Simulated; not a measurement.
# C2H5BBrCl: the cost of one run

Program: the Python package of the program. Level of theory: Hartree-Fock/def2-TZVP. These are calculated values, not measurements.

### 1 Starting point

Bond lengths: B1–C2 1.529 Å, C2–C3 1.507 Å, C3–Cl4 1.781 Å, C3–Br5 1.973 Å, B1–H6 1.208 Å, B1–H7 1.211 Å, C2–H8 1.126 Å, C2–H9 1.111 Å, C3–H10 1.102 Å. Angles (14 of 15 angles, heavy atoms first): B1–C2–C3 111.4°, C2–C3–Cl4 114.5°, C2–C3–Br5 109.2°, Cl4–C3–Br5 105.4°, B1–C2–H8 109.5°, B1–C2–H9 108.4°, C3–C2–H8 107.2°, C3–C2–H9 108.6°, C2–B1–H6 124.0°, C2–B1–H7 121.2°, C2–C3–H10 113.6°, Cl4–C3–H10 107.1°, Br5–C3–H10 106.4°, H8–C2–H9 111.8°.

No structure file is read: the coordinates are typed or built in the script.

### 2 Script

c2h5bbrcl_bde.py

```python
"""X-H bond energies of C2H5BBrCl without relaxation."""

from dataclasses import dataclass

import dft as az


@dataclass(frozen=True)
class Settings:
    basis_set: str = "def2-TZVP"
    functional: str = "HF"


settings = Settings()


def energy_of(molecule, charge=0, unpaired=0):
    calc = (
        molecule.calculation()
        .basis(gaussian=settings.basis_set)
        .functional(settings.functional)
    )
    if charge:
        calc = calc.charge(charge)
    if unpaired:
        calc = calc.spin("collinear", total=unpaired)
    report = calc.run().report
    if report["published_state_doubts"]:
        print("  doubts:", report["published_state_doubts"])
    return report["free_energy_ev"]

GEOMETRY = """
B    -1.42220    0.25120   -0.34290
C    -0.10200   -0.52030   -0.34240
C     0.98140    0.24220    0.37500
Cl    0.76830    0.34240    2.14030
Br    2.70660   -0.67650    0.10750
H    -2.01650    0.57590    0.65800
H    -1.93100    0.62220   -1.37710
H     0.24420   -0.67240   -1.40260
H    -0.26150   -1.48730    0.18190
H     1.11580    1.27150    0.00530
"""

def without(molecule, index):
    rest = az.Crystal.molecule()
    for i, site in enumerate(molecule.cartesian_sites):
        if i != index:
            rest = rest.atom(site.symbol, site.position_ang)
    return rest

system = az.Crystal.molecule()
for line in GEOMETRY.strip().splitlines():
    symbol, *xyz = line.split()
    system = system.atom(symbol, [float(v) for v in xyz])

whole = energy_of(system, 0)
hydrogen = energy_of(az.Crystal.molecule().atom("H", (0, 0, 0)), 0, 1)
print(f"E(molecule) = {whole:.5f} eV, E(H) = {hydrogen:.5f} eV")
for index in [6, 8, 9]:
    radical = energy_of(without(system, index), 0, 1)
    print(f"H{index}: homolysis {96.485332 * (radical + hydrogen - whole):.1f} kJ/mol")
```

### 3 The calls as engine input

The engine receives this input (first run):

```yaml
crystal:
  periodic: [false, false, false]
  atoms:
    - { symbol: B, position_ang: [-1.4222, 0.2512, -0.3429] }
    - { symbol: C, position_ang: [-0.102, -0.5203, -0.3424] }
    - { symbol: C, position_ang: [0.9814, 0.2422, 0.375] }
    - { symbol: Cl, position_ang: [0.7683, 0.3424, 2.1403] }
    - { symbol: Br, position_ang: [2.7066, -0.6765, 0.1075] }
    - { symbol: H, position_ang: [-2.0165, 0.5759, 0.658] }
    - { symbol: H, position_ang: [-1.931, 0.6222, -1.3771] }
    - { symbol: H, position_ang: [0.2442, -0.6724, -1.4026] }
    - { symbol: H, position_ang: [-0.2615, -1.4873, 0.1819] }
    - { symbol: H, position_ang: [1.1158, 1.2715, 0.0053] }
basis:
  gaussian:
    orbitals: def2-TZVP
hamiltonian:
  xc: hf
```

### 4 The run

Started as:

```
$ python c2h5bbrcl_bde.py
```

What time and memory should one allow on 1 thread of Arm Neoverse V1, shared host?

About 95 s, with a peak of 1.1 GiB.
